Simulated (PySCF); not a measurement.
# CuH₃O₃: ligand-field states

Wanted: ligand-field states for CuH₃O₃.

Computed with PySCF 2.14.0 and routines of our own; the level stands in each step. Atoms count from 0.

## Step 1: The starting structure

7 atoms, charge 0, states of the metal's open shell are computed; geometry from: model geometry, bond lengths from ionic radii.

## Step 2: Ligand-field states: state-averaged CASSCF

What the job is given:

```
{"job": {"kind": "lf", "basis": {"metal": "x2c-TZVPall", "ligand": "x2c-SVPall"}, "nevpt": true}, "charge": 0, "metal": "Cu", "open_shell": "d8"}
Cu     0.000000     0.000000     0.000000
O      1.690000     0.000000     0.000000
H      2.230000     0.800000     0.000000
O     -0.845000     1.463583     0.000000
H     -1.807820     1.531237     0.000000
O     -0.845000    -1.463583     0.000000
H     -0.422180    -2.331237     0.000000
```

Method: state-averaged CASSCF of the metal d shell, SC-NEVPT2 on the averaged canonical orbitals, state-interaction spin-orbit coupling.

Run with:

```sh
> OMP_NUM_THREADS=1 python lf_run.py task.json out
```

The driver reads the jobs from task.json and runs them one after another.

What it wrote:

```text
basis functions 105, electrons 56, active (8e, 5o)
stage 1: DIIS on the effective Fock matrix, level shift 0.30
cycle   1  E = -1878.5486724447  dE = -1.879e+03  max|g| = 1.172e+00
cycle   2  E = -1878.6412925592  dE = -9.262e-02  max|g| = 9.873e-01
cycle   3  E = -1879.0726258610  dE = -4.313e-01  max|g| = 7.821e-01
cycle   4  E = -1879.0594594371  dE =  1.317e-02  max|g| = 2.366e-01
cycle   5  E = -1879.0103060112  dE =  4.915e-02  max|g| = 3.176e-01
cycle   6  E = -1878.9420039638  dE =  6.830e-02  max|g| = 4.434e-01
cycle   7  E = -1878.8681980131  dE =  7.381e-02  max|g| = 5.851e-01
cycle   8  E = -1879.0658018928  dE = -1.976e-01  max|g| = 3.024e-01
cycle   9  E = -1878.8751836330  dE =  1.906e-01  max|g| = 6.384e-01
cycle  10  E = -1879.1155534656  dE = -2.404e-01  max|g| = 2.103e-01
cycle  11  E = -1879.0056446450  dE =  1.099e-01  max|g| = 3.766e-01
cycle  12  E = -1879.1081112052  dE = -1.025e-01  max|g| = 1.943e-01
cycle  13  E = -1879.0904439863  dE =  1.767e-02  max|g| = 2.291e-01
cycle  14  E = -1879.1066667664  dE = -1.622e-02  max|g| = 2.138e-01
cycle  15  E = -1879.0507398713  dE =  5.593e-02  max|g| = 2.788e-01
stage 2: quasi-Newton rotations from the point of smallest gradient
cycle  17  E = -1879.1961170339  dE = -8.801e-02  max|g| = 2.202e-01
cycle  18  E = -1879.2632249995  dE = -6.711e-02  max|g| = 9.204e-02
cycle  20  E = -1879.2805370410  dE = -1.731e-02  max|g| = 5.977e-02
cycle  21  E = -1879.2859955917  dE = -5.459e-03  max|g| = 4.717e-02
cycle  22  E = -1879.2871258284  dE = -1.130e-03  max|g| = 8.752e-03
cycle  23  E = -1879.2871939036  dE = -6.808e-05  max|g| = 2.560e-03
cycle  24  E = -1879.2872065527  dE = -1.265e-05  max|g| = 9.502e-04
cycle  25  E = -1879.2872079487  dE = -1.396e-06  max|g| = 3.189e-04
cycle  26  E = -1879.2872080502  dE = -1.016e-07  max|g| = 8.874e-05
cycle  27  E = -1879.2872080655  dE = -1.528e-08  max|g| = 2.233e-05
cycle  28  E = -1879.2872080661  dE = -5.998e-10  max|g| = 9.159e-06
converged average energy = -1879.2872080661

 mult deg   label        CASSCF/cm-1   NEVPT2/cm-1
   3   1   3A'                 0.0           0.0
   3   1   3A''             1193.9        1921.1
   3   1   3A''              167.4        1992.3
   3   2   3E''             3533.2        6294.1
   1   2   1E'             11720.2        9313.4
   1   1   1A'             11074.0        9715.6
   3   2   3E'              3344.6       13038.2
   1   2   1E''            14887.2       14430.3
   3   1   3A'             16225.0       17096.8
   1   1   1A''            21240.9       20448.2
   1   1   1A''            22676.0       21117.4
   1   2   1E'             20558.0       26306.4
   1   2   1E'             30748.6       31790.4
   3   2   3E''            28063.3       34251.4
   1   2   1E''            36172.6       43532.4
   1   1   1A'             38380.0       45916.5
   1   1   1A'             63228.8       59907.9

spin-orbit levels / cm-1
      0.00  x1  3A' 0.96
    213.72  x2  3A' 0.98
   1097.14  x2  3A'' 0.51 3A'' 0.48
   2190.80  x1  3A'' 1.00
   2261.93  x1  3A'' 1.00
   3302.39  x2  3A'' 0.51 3A'' 0.48
   6164.41  x2  3E'' 0.99
   6513.53  x2  3E'' 0.96
   6851.13  x1  3E'' 0.92 1A' 0.07
   6955.26  x1  3E'' 1.00
   9704.46  x2  1E' 0.99
  10386.42  x1  1A' 0.92 3E'' 0.06
  12630.50  x1  3E' 0.99
  12634.88  x1  3E' 0.99
  13465.65  x2  3E' 0.98
  13510.39  x2  3E' 0.63 1E'' 0.36
  15201.14  x2  1E'' 0.54 3E' 0.36 3A' 0.09
  17430.80  x1  3A' 0.99
  17706.41  x2  3A' 0.89 1E'' 0.10
  20831.59  x1  1A'' 0.99
  21496.48  x1  1A'' 0.99
  26554.94  x2  1E' 0.98
  32019.00  x2  1E' 0.95 3E'' 0.05
  34455.53  x2  3E'' 0.94 1E' 0.05
  34591.88  x2  3E'' 1.00
  34871.77  x1  3E'' 0.99
  34955.68  x1  3E'' 1.00
  43882.30  x2  1E'' 1.00
  46259.03  x1  1A' 1.00
  60359.34  x1  1A' 1.00
```

Wall time 4.5 s (1 thread of Arm Neoverse V1, shared host); peak memory 0.26 GiB.

In short:

```
             quantity     value
spin-orbit constant ζ  766 cm⁻¹
```

Powder susceptibility:

```
T (K)  χT (cm³ K/mol)  μ(eff)
    2           0.018    0.38
    5           0.046    0.60
   10           0.092    0.86
   20           0.183    1.21
   30           0.275    1.48
   50           0.458    1.91
   75           0.671    2.32
  100           0.844    2.60
  150           1.060    2.91
  200           1.168    3.06
  250           1.228    3.13
  300           1.266    3.18
```

## Step 3: Ligand-field states: state-averaged CASSCF (pyramidal angle at 95°)

What the job is given:

```
{"job": {"kind": "lf", "basis": {"metal": "x2c-TZVPall", "ligand": "x2c-SVPall"}, "nevpt": true, "reuse": true}, "charge": 0, "metal": "Cu", "open_shell": "d8"}
Cu     0.000000     0.000000     0.000000
O      1.683569     0.000000    -0.147293
H      2.221514     0.800000    -0.194357
O     -0.841785     1.458014    -0.147293
H     -1.803577     1.523888    -0.194357
O     -0.841785    -1.458014    -0.147293
H     -0.417937    -2.323888    -0.194357
```

Level: state-averaged CASSCF of the metal d shell, SC-NEVPT2 on the averaged canonical orbitals, state-interaction spin-orbit coupling.

What it wrote:

```text
basis functions 105, electrons 56, active (8e, 5o)
start from the orbitals of the previous structure
stage 1: DIIS on the effective Fock matrix, level shift 0.30
cycle   1  E = -1878.5628962614  dE = -1.879e+03  max|g| = 1.217e+00
cycle   2  E = -1879.1625568121  dE = -5.997e-01  max|g| = 2.790e-01
cycle   3  E = -1879.0130583016  dE =  1.495e-01  max|g| = 2.456e-01
cycle   4  E = -1879.1444225655  dE = -1.314e-01  max|g| = 1.422e-01
cycle   5  E = -1879.1471443598  dE = -2.722e-03  max|g| = 1.833e-01
cycle   6  E = -1879.0994857106  dE =  4.766e-02  max|g| = 2.410e-01
cycle   7  E = -1878.9772927477  dE =  1.222e-01  max|g| = 3.692e-01
cycle   8  E = -1879.0051867685  dE = -2.789e-02  max|g| = 3.597e-01
cycle   9  E = -1879.1060736078  dE = -1.009e-01  max|g| = 2.634e-01
cycle  10  E = -1879.1836362501  dE = -7.756e-02  max|g| = 1.316e-01
cycle  11  E = -1879.2399944316  dE = -5.636e-02  max|g| = 5.136e-02
cycle  12  E = -1879.2642923794  dE = -2.430e-02  max|g| = 8.053e-02
cycle  13  E = -1879.2660328771  dE = -1.740e-03  max|g| = 1.153e-01
cycle  14  E = -1879.2617447840  dE =  4.288e-03  max|g| = 5.651e-02
cycle  15  E = -1879.2537829330  dE =  7.962e-03  max|g| = 4.866e-02
stage 2: quasi-Newton rotations from the point of smallest gradient
cycle  17  E = -1879.2699434591  dE = -1.616e-02  max|g| = 1.124e-01
cycle  18  E = -1879.2752600932  dE = -5.317e-03  max|g| = 8.106e-02
cycle  20  E = -1879.2780146903  dE = -2.755e-03  max|g| = 1.277e-01
cycle  21  E = -1879.2844679761  dE = -6.453e-03  max|g| = 1.926e-02
cycle  22  E = -1879.2849541197  dE = -4.861e-04  max|g| = 2.679e-03
cycle  23  E = -1879.2849802047  dE = -2.608e-05  max|g| = 8.393e-04
cycle  24  E = -1879.2849823856  dE = -2.181e-06  max|g| = 3.119e-04
cycle  25  E = -1879.2849827337  dE = -3.482e-07  max|g| = 1.054e-04
cycle  26  E = -1879.2849827663  dE = -3.253e-08  max|g| = 1.924e-05
cycle  27  E = -1879.2849827687  dE = -2.470e-09  max|g| = 7.675e-06
converged average energy = -1879.2849827687

 mult deg   label        CASSCF/cm-1   NEVPT2/cm-1
   3   1   3A                  0.0           0.0
   3   1   3A               3015.2        3890.9
   3   1   3A               4126.2        5730.9
   1   2   1E              13124.9       10426.7
   3   2   3E               4869.5       11301.9
   3   2   3E               5800.1       11501.5
   1   1   1A              13043.6       11615.0
   1   2   1E              17282.8       16914.2
   3   1   3A              17952.0       18723.6
   1   1   1A              23088.5       22245.4
   1   1   1A              24432.7       22688.0
   1   2   1E              22363.5       27858.0
   1   2   1E              32525.9       33555.0
   3   2   3E              29783.1       35749.4
   1   2   1E              37941.5       45103.0
   1   1   1A              40069.4       47443.8
   1   1   1A              64978.4       61403.1

spin-orbit levels / cm-1
      0.00  x2  3A 0.96 3A 0.04
     70.51  x1  3A 0.99
   3869.46  x2  3A 0.83 3A 0.13 3A 0.03
   4026.09  x1  3A 0.99
   5698.47  x1  3A 0.96
   6120.21  x2  3A 0.85 3A 0.13
  10501.57  x2  1E 0.52 3E 0.36 3E 0.11
  10639.74  x2  3E 0.41 1E 0.36 3E 0.22
  10906.14  x1  3E 0.68 3E 0.31
  10915.10  x1  3E 0.63 3E 0.36
  11113.97  x2  3E 0.54 3E 0.39 1E 0.06
  11159.20  x1  1A 0.51 3E 0.35 3E 0.13
  11973.99  x1  3E 0.63 3E 0.37
  12336.49  x2  3E 0.57 3E 0.43
  12762.35  x2  3E 0.47 3E 0.42 1E 0.05
  12874.70  x1  1A 0.47 3E 0.32 3E 0.18
  17048.39  x2  1E 0.80 3A 0.16
  18969.42  x1  3A 0.99
  19300.72  x2  3A 0.84 1E 0.14
  22506.15  x1  1A 1.00
  22948.37  x1  1A 1.00
  27994.77  x2  1E 0.98
  33668.00  x2  1E 0.94 3E 0.06
  35856.61  x2  3E 0.93 1E 0.06
  35987.88  x2  3E 1.00
  36262.79  x1  3E 0.99
  36345.28  x1  3E 1.00
  45346.74  x2  1E 1.00
  47681.12  x1  1A 1.00
  61747.95  x1  1A 1.00
```

Run time: 3 s. Hardware: 1 thread of Arm Neoverse V1, shared host; peak memory 0.27 GiB.

From this job:

```
             quantity     value
spin-orbit constant ζ  765 cm⁻¹
```

Powder susceptibility:

```
T (K)  χT (cm³ K/mol)  μ(eff)
    2           0.867    2.63
   20           1.062    2.91
  100           1.322    3.25
  300           1.368    3.31
```

## Step 4: Ligand-field states: state-averaged CASSCF (pyramidal angle at 100°)

What the job is given:

```
{"job": {"kind": "lf", "basis": {"metal": "x2c-TZVPall", "ligand": "x2c-SVPall"}, "nevpt": true, "reuse": true}, "charge": 0, "metal": "Cu", "open_shell": "d8"}
Cu     0.000000     0.000000     0.000000
O      1.664325     0.000000    -0.293465
H      2.196121     0.800000    -0.387235
O     -0.832163     1.441348    -0.293465
H     -1.790881     1.501897    -0.387235
O     -0.832163    -1.441348    -0.293465
H     -0.405240    -2.301897    -0.387235
```

Level: state-averaged CASSCF of the metal d shell, SC-NEVPT2 on the averaged canonical orbitals, state-interaction spin-orbit coupling.

What it wrote:

```text
basis functions 105, electrons 56, active (8e, 5o)
start from the orbitals of the previous structure
stage 1: DIIS on the effective Fock matrix, level shift 0.30
cycle   1  E = -1878.5588385600  dE = -1.879e+03  max|g| = 9.627e-01
cycle   2  E = -1879.1773837828  dE = -6.185e-01  max|g| = 2.827e-01
cycle   3  E = -1879.2001525944  dE = -2.277e-02  max|g| = 9.202e-02
cycle   4  E = -1879.2368032287  dE = -3.665e-02  max|g| = 2.218e-01
cycle   5  E = -1879.2522069333  dE = -1.540e-02  max|g| = 1.052e-01
cycle   6  E = -1879.2650655280  dE = -1.286e-02  max|g| = 6.851e-02
cycle   7  E = -1879.2558200338  dE =  9.245e-03  max|g| = 5.624e-02
cycle   8  E = -1879.2377047645  dE =  1.812e-02  max|g| = 7.102e-02
cycle   9  E = -1879.1887730548  dE =  4.893e-02  max|g| = 1.161e-01
cycle  10  E = -1879.0937843010  dE =  9.499e-02  max|g| = 2.711e-01
cycle  11  E = -1878.9398963419  dE =  1.539e-01  max|g| = 4.290e-01
cycle  12  E = -1878.8986799132  dE =  4.122e-02  max|g| = 5.210e-01
cycle  13  E = -1878.8425560961  dE =  5.612e-02  max|g| = 5.327e-01
cycle  14  E = -1878.7648139500  dE =  7.774e-02  max|g| = 5.841e-01
cycle  15  E = -1878.7197321429  dE =  4.508e-02  max|g| = 6.064e-01
stage 2: quasi-Newton rotations from the point of smallest gradient
cycle  17  E = -1879.2737838829  dE = -1.796e-02  max|g| = 2.424e-02
cycle  18  E = -1879.2772940325  dE = -3.510e-03  max|g| = 3.351e-02
cycle  19  E = -1879.2777634288  dE = -4.694e-04  max|g| = 2.932e-02
cycle  20  E = -1879.2782386335  dE = -4.752e-04  max|g| = 1.628e-03
cycle  21  E = -1879.2782552168  dE = -1.658e-05  max|g| = 5.391e-04
cycle  22  E = -1879.2782578119  dE = -2.595e-06  max|g| = 1.968e-04
cycle  23  E = -1879.2782581624  dE = -3.505e-07  max|g| = 1.694e-04
cycle  24  E = -1879.2782582003  dE = -3.787e-08  max|g| = 4.798e-05
cycle  25  E = -1879.2782582047  dE = -4.406e-09  max|g| = 1.601e-05
cycle  26  E = -1879.2782582051  dE = -3.486e-10  max|g| = 4.708e-06
converged average energy = -1879.2782582051

 mult deg   label        CASSCF/cm-1   NEVPT2/cm-1
   3   1   3A                  0.0           0.0
   3   1   3A               4825.6        6426.1
   1   2   1E              13966.6       11408.4
   3   1   3A               8163.2       11507.0
   3   2   3E               6266.6       12492.8
   1   1   1A              15116.0       14371.3
   3   2   3E               8120.6       14879.7
   3   1   3A              19324.9       20675.7
   1   2   1E              20127.2       20806.6
   1   1   1A              25878.1       24459.4
   1   1   1A              24800.9       24702.5
   1   2   1E              23988.5       29632.1
   1   2   1E              34055.4       35946.7
   3   2   3E              31125.6       37347.5
   1   2   1E              39431.3       46920.6
   1   1   1A              41329.7       49125.0
   1   1   1A              66414.7       63014.1

spin-orbit levels / cm-1
      0.00  x2  3A 0.98
     35.23  x1  3A 0.99
   6466.01  x2  3A 0.95
   6502.68  x1  3A 0.99
  11094.02  x2  1E 0.57 3A 0.30 3E 0.08
  11240.26  x1  3A 0.90 1A 0.05 3E 0.04
  11815.61  x2  3A 0.55 1E 0.23 3E 0.18
  12359.41  x1  3E 0.93 1A 0.03
  12418.36  x1  3E 0.65 1E 0.16 3E 0.13
  12418.38  x1  3E 0.65 1E 0.16 3E 0.13
  12450.47  x1  3E 0.95 3E 0.04
  12622.64  x2  3E 0.90 3A 0.05 3E 0.04
  14104.15  x1  1A 0.53 3E 0.46
  14897.85  x1  3E 0.95 3E 0.05
  15309.07  x1  3E 0.91 3E 0.06
  15309.08  x1  3E 0.91 3E 0.06
  15652.39  x2  3E 0.84 3E 0.12
  15764.36  x1  3E 0.47 1A 0.38 3A 0.09
  20283.24  x2  3A 0.59 1E 0.40
  20862.51  x1  3A 0.99
  21689.48  x2  1E 0.57 3A 0.40
  24666.39  x1  1A 0.99
  24903.28  x1  1A 1.00
  29714.94  x2  1E 0.98
  35947.45  x2  1E 0.88 3E 0.12
  37436.92  x2  3E 0.90 1E 0.09
  37548.32  x1  3E 0.97
  37548.33  x1  3E 0.97
  37798.28  x1  3E 0.99
  37876.60  x1  3E 1.00
```

Wall time 2.9 s (1 thread of Arm Neoverse V1, shared host); peak memory 0.27 GiB.

In short:

```
             quantity     value
spin-orbit constant ζ  764 cm⁻¹
```

Powder susceptibility:

```
T (K)  χT (cm³ K/mol)  μ(eff)
    2           0.758    2.46
   20           1.083    2.94
  100           1.240    3.15
  300           1.267    3.18
```

[end of part 1 of 2]
